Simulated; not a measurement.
# GeH2SeCl radical: an energy map over angle Cl1–Ge2–Se3 and dihedral Cl1–Ge2–Se3–H5

A grid of calculations on ClGeH2Se, SMILES [Cl][GeH][SeH], spin multiplicity 2, to see where the energy is lowest and how it rises around there.

Method: UKS PBE0-D4/def2-SVP; program: unnamed code.

**1. Where the work starts**

SMILES `[Cl][GeH][SeH]`, 5 atoms, charge 0, spin multiplicity 2.

Atoms are counted from 1 here; the program's logs count them from 0.

Bond lengths: Cl1–Ge2 2.205 Å, Ge2–Se3 2.389 Å, Ge2–H4 1.579 Å, Se3–H5 1.487 Å. Angles: Cl1–Ge2–Se3 110.3°, Cl1–Ge2–H4 106.5°, Se3–Ge2–H4 103.9°, Ge2–Se3–H5 91.9°.

Coordinates:

```
Cl   -2.1583    0.0157   -0.1866
Ge   -0.1286   -0.8352   -0.3240
Se    1.5010    0.8148    0.2496
H    -0.0111   -1.9026    0.8334
H     0.8469    1.8338   -0.6138
```

This geometry comes from a loose relaxation at PBE in a small basis, which is not shown.

**2. The minimum at this level**

File input.yaml:

```yaml
crystal:
  periodic: [false, false, false]
  atoms:
    - { symbol: Cl, position_ang: [-2.158276, 0.015695, -0.186613] }
    - { symbol: Ge, position_ang: [-0.128589, -0.835213, -0.323998] }
    - { symbol: Se, position_ang: [1.501008, 0.814752, 0.249622] }
    - { symbol: H, position_ang: [-0.011098, -1.902593, 0.833371] }
    - { symbol: H, position_ang: [0.846855, 1.833759, -0.613782] }
magnetization:
  spin_polarized: true
  initial_magnetization: 1
basis:
  gaussian: { orbitals: def2-SVP }
hamiltonian:
  xc: pbe0
  dispersion: d4
output:
  forces: true
relax:
  f_tol: 0.003
  max_steps: 120
```

Launch:

```bash
$ dft run input.yaml --threads 1 --pin off --max-ram 2560MiB --backend cpu --events-out ev --progress --plain --runs-dir out
```

The program printed, shortened:

```text
Warning: RAYON_NUM_THREADS=1 ignored (pool sized by the plan → 1); use --threads N
[...]
Functional definition: PBE0
[...]
948 factors; integrals over basis functions are off by at most 2.3e-4 eV
[...]
mean field -134386.03288525 eV, -4938.5956184081 hartree, gradient 8.3e-5 eV, S^2 0.754025; 0 other end points of the search recorded, 0 dependent functions left out
[...]
reference -134386.03290670 eV, -4938.5956191967 hartree; 43, 42 occupied and 49, 50 virtual orbitals, 948 factors
relax step   1: F+E_penalty+E_count = -134386.15126298 eV  Δ(F+E_penalty+E_count) = +0.000e0 eV  max|allowed force component| = 4.121e-1 eV/Å  Δτ_max = 0.0000 Å  (30 SCF iters, accepted)
[...]
relax step   3: F+E_penalty+E_count = -134386.16865915 eV  Δ(F+E_penalty+E_count) = -1.292e-3 eV  max|allowed force component| = 2.891e-2 eV/Å  Δτ_max = 0.0271 Å  (30 SCF iters, accepted)
[...]
relax step   5: F+E_penalty+E_count = -134386.16911145 eV  Δ(F+E_penalty+E_count) = -8.843e-5 eV  max|allowed force component| = 1.009e-2 eV/Å  Δτ_max = 0.0045 Å  (26 SCF iters, accepted)
[...]
relax step   7: F+E_penalty+E_count = -134386.16959924 eV  Δ(F+E_penalty+E_count) = -4.878e-4 eV  max|allowed force component| = 1.469e-2 eV/Å  Δτ_max = 0.0286 Å  (28 SCF iters, accepted)
[...]
relax step   9: F+E_penalty+E_count = -134386.16972243 eV  Δ(F+E_penalty+E_count) = -2.647e-6 eV  max|allowed force component| = 5.345e-3 eV/Å  Δτ_max = 0.0024 Å  (24 SCF iters, accepted)
[...]
relax step  10: F+E_penalty+E_count = -134386.16972485 eV  Δ(F+E_penalty+E_count) = -2.417e-6 eV  max|allowed force component| = 6.956e-3 eV/Å  Δτ_max = 0.0011 Å  (23 SCF iters, accepted)
[...]
relax step  11: F+E_penalty+E_count = -134386.16972731 eV  Δ(F+E_penalty+E_count) = -2.456e-6 eV  max|allowed force component| = 1.288e-3 eV/Å  Δτ_max = 0.0006 Å  (22 SCF iters, accepted)
948 factors; integrals over basis functions are off by at most 2.3e-4 eV
mean field -134386.05074662 eV, -4938.5962748014 hartree, gradient 1.8e-5 eV, S^2 0.753496; 1 other end points of the search recorded, 0 dependent functions left out
[...]
reference -134386.05076808 eV, -4938.5962755901 hartree; 43, 42 occupied and 49, 50 virtual orbitals, 948 factors
Total energy: -134386.16974877 eV, -4938.6006480498 hartree
Atom 0 at    -2.151746     0.000727    -0.164244 Å, force     0.000075    -0.000145    -0.000245 eV/Å
Atom 1 at    -0.131773    -0.807787    -0.301297 Å, force    -0.000400     0.001288    -0.000247 eV/Å
Atom 2 at     1.457761     0.829278     0.281620 Å, force     0.000222    -0.000320     0.000036 eV/Å
Atom 3 at    -0.008663    -1.906145     0.795577 Å, force     0.000373    -0.000400     0.000418 eV/Å
Atom 4 at     0.884321     1.810326    -0.653055 Å, force    -0.000270    -0.000423     0.000038 eV/Å
Dipole moment:     0.224869    -0.071369    -0.106713 e Å
```

Run time: 61 s. Hardware: 1 thread of Intel Xeon Platinum 8488C (Sapphire Rapids), shared host; peak memory 0.33 GiB.

The steps of the relaxation:

```csv
step,energy from step 1 (eV),largest force component (eV/Å)
1,0.0000,0.4121
2,-0.0161,0.1146
3,-0.0174,0.0289
4,-0.0178,0.0091
5,-0.0178,0.0101
6,-0.0177,0.0598
7,-0.0183,0.0147
8,-0.0185,0.0097
9,-0.0185,0.0053
10,-0.0185,0.0070
11,-0.0185,0.0013
```

Bond lengths before and after, largest changes first:

```csv
bond,before (Å),after (Å),change (Å)
Ge2–Se3,2.389,2.355,-0.034
Cl1–Ge2,2.205,2.180,-0.025
Ge2–H4,1.579,1.557,-0.022
Se3–H5,1.487,1.471,-0.016
```

**3. Plan of the scan**

- angle Cl1–Ge2–Se3: 9 values from 75.6 to 145.6 °
- dihedral Cl1–Ge2–Se3–H5: 9 values from −180 to 140 °, periodic

Nothing else is relaxed (all other coordinates rigid). Energies count from the relaxed molecule at the same level. Points are written as (first, second).

Of the runs on the grid, 3 are shown in the steps below; the others differ only in the two coordinates.

**4. The run at (93.1°, −20°)**

File input.yaml:

```yaml
crystal:
  periodic: [false, false, false]
  atoms:
    - { symbol: Cl, position_ang: [-1.813719, 0.541893, 0.018373] }
    - { symbol: Ge, position_ang: [-0.131773, -0.807787, -0.301297] }
    - { symbol: Se, position_ang: [1.457761, 0.829278, 0.28162] }
    - { symbol: H, position_ang: [-0.008663, -1.906145, 0.795577] }
    - { symbol: H, position_ang: [0.509719, 1.927877, 0.038302] }
magnetization:
  spin_polarized: true
  initial_magnetization: 1
basis:
  gaussian: { orbitals: def2-SVP }
hamiltonian:
  xc: pbe0
  dispersion: d4
output:
  forces: true
```

Launch:

```bash
$ dft run input.yaml --threads 1 --pin off --max-ram 2560MiB --backend cpu --events-out ev --progress --plain --runs-dir out
```

The program printed, shortened:

```text
Warning: RAYON_NUM_THREADS=1 ignored (pool sized by the plan → 1); use --threads N
[...]
[... 1 set-up line as earlier in the session ...]
[...]
885 factors; integrals over basis functions are off by at most 1.5e-3 eV
[...]
mean field -134385.83023011 eV, -4938.5881709693 hartree, gradient 3.7e-5 eV, S^2 0.754285; 0 other end points of the search recorded, 0 dependent functions left out
[...]
reference -134385.83025143 eV, -4938.5881717527 hartree; 43, 42 occupied and 49, 50 virtual orbitals, 885 factors
Total energy: -134385.95536142 eV, -4938.5927694602 hartree
Atom 0 at    -1.813719     0.541893     0.018373 Å, force    -0.757648    -0.339383    -0.018765 eV/Å
Atom 1 at    -0.131773    -0.807787    -0.301297 Å, force     0.192740     0.596623     0.004064 eV/Å
Atom 2 at     1.457761     0.829278     0.281620 Å, force     0.731795    -0.026528    -0.013348 eV/Å
Atom 3 at    -0.008663    -1.906145     0.795577 Å, force    -0.187065    -0.106914     0.081591 eV/Å
Atom 4 at     0.509719     1.927877     0.038302 Å, force     0.020177    -0.123797    -0.053542 eV/Å
Dipole moment:     0.110170    -0.207293    -0.067465 e Å
```

Wall time 5.4 s (1 thread of Intel Xeon Platinum 8488C (Sapphire Rapids), shared host); peak memory 0.3 GiB.

That is 0.21 eV from the zero.

**5. Grid point (136.9°, 140°)**

File input.yaml:

```yaml
crystal:
  periodic: [false, false, false]
  atoms:
    - { symbol: Cl, position_ang: [-2.302616, -0.934662, -0.456585] }
    - { symbol: Ge, position_ang: [-0.131773, -0.807787, -0.301297] }
    - { symbol: Se, position_ang: [1.457761, 0.829278, 0.28162] }
    - { symbol: H, position_ang: [-0.008663, -1.906145, 0.795577] }
    - { symbol: H, position_ang: [2.280996, -0.141451, 1.019777] }
magnetization:
  spin_polarized: true
  initial_magnetization: 1
basis:
  gaussian: { orbitals: def2-SVP }
hamiltonian:
  xc: pbe0
  dispersion: d4
output:
  forces: true
```

Launch:

```bash
$ dft run input.yaml --threads 1 --pin off --max-ram 2560MiB --backend cpu --events-out ev --progress --plain --runs-dir out
```

The program printed, shortened:

```text
Warning: RAYON_NUM_THREADS=1 ignored (pool sized by the plan → 1); use --threads N
[...]
[... 1 set-up line as earlier in the session ...]
[...]
885 factors; integrals over basis functions are off by at most 1.5e-3 eV
[...]
mean field -134385.59979135 eV, -4938.5797025010 hartree, gradient 3.9e-5 eV, S^2 0.753729; 0 other end points of the search recorded, 0 dependent functions left out
[...]
reference -134385.59981282 eV, -4938.5797032900 hartree; 43, 42 occupied and 49, 50 virtual orbitals, 885 factors
Total energy: -134385.71136579 eV, -4938.5838027859 hartree
Atom 0 at    -2.302616    -0.934662    -0.456585 Å, force    -0.272254     0.651576     0.065148 eV/Å
Atom 1 at    -0.131773    -0.807787    -0.301297 Å, force     0.196885    -1.315205    -0.201182 eV/Å
Atom 2 at     1.457761     0.829278     0.281620 Å, force    -0.044366     0.793488     0.103778 eV/Å
Atom 3 at    -0.008663    -1.906145     0.795577 Å, force     0.310482     0.017336    -0.001584 eV/Å
Atom 4 at     2.280996    -0.141451     1.019777 Å, force    -0.190747    -0.147195     0.033839 eV/Å
Dipole moment:     0.381208    -0.057536     0.113902 e Å
```

Run time: 5.3 s. Hardware: 1 thread of Intel Xeon Platinum 8488C (Sapphire Rapids), shared host; peak memory 0.31 GiB.

On the map this point reads 0.46 eV.

**6. Point (110.6°, −60°)**

File input.yaml:

```yaml
crystal:
  periodic: [false, false, false]
  atoms:
    - { symbol: Cl, position_ang: [-2.151596, 0.001081, -0.164128] }
    - { symbol: Ge, position_ang: [-0.131773, -0.807787, -0.301297] }
    - { symbol: Se, position_ang: [1.457761, 0.829278, 0.28162] }
    - { symbol: H, position_ang: [-0.008663, -1.906145, 0.795577] }
    - { symbol: H, position_ang: [1.02506, 1.726463, -0.80131] }
magnetization:
  spin_polarized: true
  initial_magnetization: 1
basis:
  gaussian: { orbitals: def2-SVP }
hamiltonian:
  xc: pbe0
  dispersion: d4
output:
  forces: true
```

Launch:

```bash
$ dft run input.yaml --threads 1 --pin off --max-ram 2560MiB --backend cpu --events-out ev --progress --plain --runs-dir out
```

The program printed, shortened:

```text
Warning: RAYON_NUM_THREADS=1 ignored (pool sized by the plan → 1); use --threads N
[...]
[... 1 set-up line as earlier in the session ...]
[...]
885 factors; integrals over basis functions are off by at most 1.5e-3 eV
[...]
mean field -134386.04766070 eV, -4938.5961613958 hartree, gradient 8.3e-5 eV, S^2 0.753336; 0 other end points of the search recorded, 0 dependent functions left out
[...]
reference -134386.04768211 eV, -4938.5961621827 hartree; 43, 42 occupied and 49, 50 virtual orbitals, 885 factors
Total energy: -134386.16643733 eV, -4938.6005263567 hartree
Atom 0 at    -2.151596     0.001081    -0.164128 Å, force    -0.007806    -0.019017    -0.016027 eV/Å
Atom 1 at    -0.131773    -0.807787    -0.301297 Å, force     0.018833     0.023233     0.031867 eV/Å
Atom 2 at     1.457761     0.829278     0.281620 Å, force     0.014719    -0.041247    -0.034422 eV/Å
Atom 3 at    -0.008663    -1.906145     0.795577 Å, force    -0.012477     0.017249    -0.001265 eV/Å
Atom 4 at     1.025060     1.726463    -0.801310 Å, force    -0.013271     0.019783     0.019846 eV/Å
Dipole moment:     0.233627    -0.083014    -0.124771 e Å
```

Run time: 5.2 s. Hardware: 1 thread of Intel Xeon Platinum 8488C (Sapphire Rapids), shared host; peak memory 0.3 GiB.

On the map this point reads 0.0033 eV.

**7. All points together**

81 points were computed. Energies in eV, from the relaxed molecule at the same level:

```csv
"dihedral Cl1–Ge2–Se3–H5 (°) ↓, angle Cl1–Ge2–Se3 (°) →",75.6,84.4,93.1,101.9,110.6,119.4,128.1,136.9,145.6
140,1.09,0.51,0.22,0.09,0.07,0.13,0.26,0.46,0.70
100,1.50,0.77,0.38,0.19,0.12,0.14,0.24,0.41,0.63
60,1.36,0.76,0.40,0.22,0.16,0.19,0.30,0.47,0.71
20,1.43,0.66,0.30,0.14,0.12,0.19,0.33,0.54,0.80
−20,1.44,0.59,0.21,0.06,0.04,0.10,0.24,0.45,0.70
−60,1.32,0.61,0.24,0.06,0.00,0.04,0.14,0.32,0.54
−100,1.43,0.73,0.35,0.15,0.08,0.10,0.20,0.37,0.59
−140,1.06,0.54,0.27,0.14,0.12,0.19,0.32,0.52,0.78
−180,0.83,0.37,0.15,0.06,0.08,0.17,0.33,0.55,0.83
```

The dipole moment (D) at each point:

```tsv
dihedral Cl1–Ge2–Se3–H5 (°) ↓, angle Cl1–Ge2–Se3 (°) →	75.6	84.4	93.1	101.9	110.6	119.4	128.1	136.9	145.6
140	2.43	2.39	2.31	2.21	2.12	2.04	1.98	1.93	1.90
100	2.29	2.19	2.03	1.89	1.80	1.74	1.73	1.76	1.81
60	1.51	1.91	1.74	1.52	1.35	1.27	1.28	1.38	1.52
20	1.44	1.48	1.29	1.08	0.94	0.93	1.03	1.21	1.42
−20	1.62	1.39	1.17	1.01	0.96	1.02	1.16	1.34	1.53
−60	1.67	1.65	1.49	1.38	1.33	1.36	1.44	1.56	1.69
−100	1.97	2.16	1.99	1.86	1.76	1.71	1.70	1.72	1.77
−140	2.27	2.39	2.33	2.21	2.09	1.97	1.87	1.79	1.72
−180	2.49	2.49	2.42	2.31	2.19	2.07	1.96	1.85	1.74
```

On the same grid, largest force on an atom (eV/Å):

```csv
"dihedral Cl1–Ge2–Se3–H5 (°) ↓, angle Cl1–Ge2–Se3 (°) →",75.6,84.4,93.1,101.9,110.6,119.4,128.1,136.9,145.6
140,2.81,1.38,0.63,0.25,0.29,0.58,0.98,1.34,1.61
100,3.32,1.70,0.85,0.46,0.22,0.40,0.76,1.11,1.40
60,2.61,1.74,1.00,0.54,0.31,0.43,0.82,1.22,1.59
20,3.71,1.78,0.80,0.40,0.25,0.57,1.03,1.47,1.87
−20,4.25,1.92,0.83,0.30,0.20,0.56,0.97,1.36,1.65
−60,3.34,1.72,0.84,0.39,0.06,0.36,0.74,1.09,1.36
−100,2.90,1.68,0.86,0.43,0.15,0.38,0.78,1.16,1.50
−140,2.52,1.30,0.62,0.32,0.30,0.57,1.02,1.47,1.87
−180,2.35,1.11,0.60,0.26,0.44,0.72,1.20,1.66,2.04
```

Energy (eV) at eleven even steps along the easiest path on the interpolated surface, from its minimum near (110.6°, −60°): 0.00, 0.01, 0.03, 0.06, 0.10, 0.12, 0.12, 0.11, 0.09, 0.06, 0.05.

**8. What came out**

```
                       quantity                                                                      value
                   lowest point                                                  (110.6°, −60°), 0.0033 eV
         highest computed point                                    (75.6°, 100°), 1.50 eV above the lowest
              dipole moment (D)  0.93 at (119.4°, 20°) to 2.49 at (75.6°, −180°); 1.33 at the lowest point
largest force on an atom (eV/Å)  0.06 at (110.6°, −60°) to 4.25 at (75.6°, −20°); 0.06 at the lowest point
        time for the whole task                                            12 min on 1 thread, shared host
```

**Reading.** The lowest computed point is at (110.6°, −60°), 0.0033 eV from the relaxed molecule at the same level. A higher local minimum lies near (101.9°, −180°) (0.06 eV above the lowest at that grid point). The highest computed point, (75.6°, 100°), lies 1.50 eV above the lowest. On the interpolated surface the easiest way out of the lowest well to the well at (101.9°, −180°) passes a barrier of about 0.12 eV. Round the minimum the valley is somewhat tilted: raising angle Cl1–Ge2–Se3 shifts the best value of dihedral Cl1–Ge2–Se3–H5 downwards (coupling k₁₂/√(k₁₁k₂₂) about 0.3). Between some neighbouring points the energy changes steeply; a change of electronic state there was not ruled out.
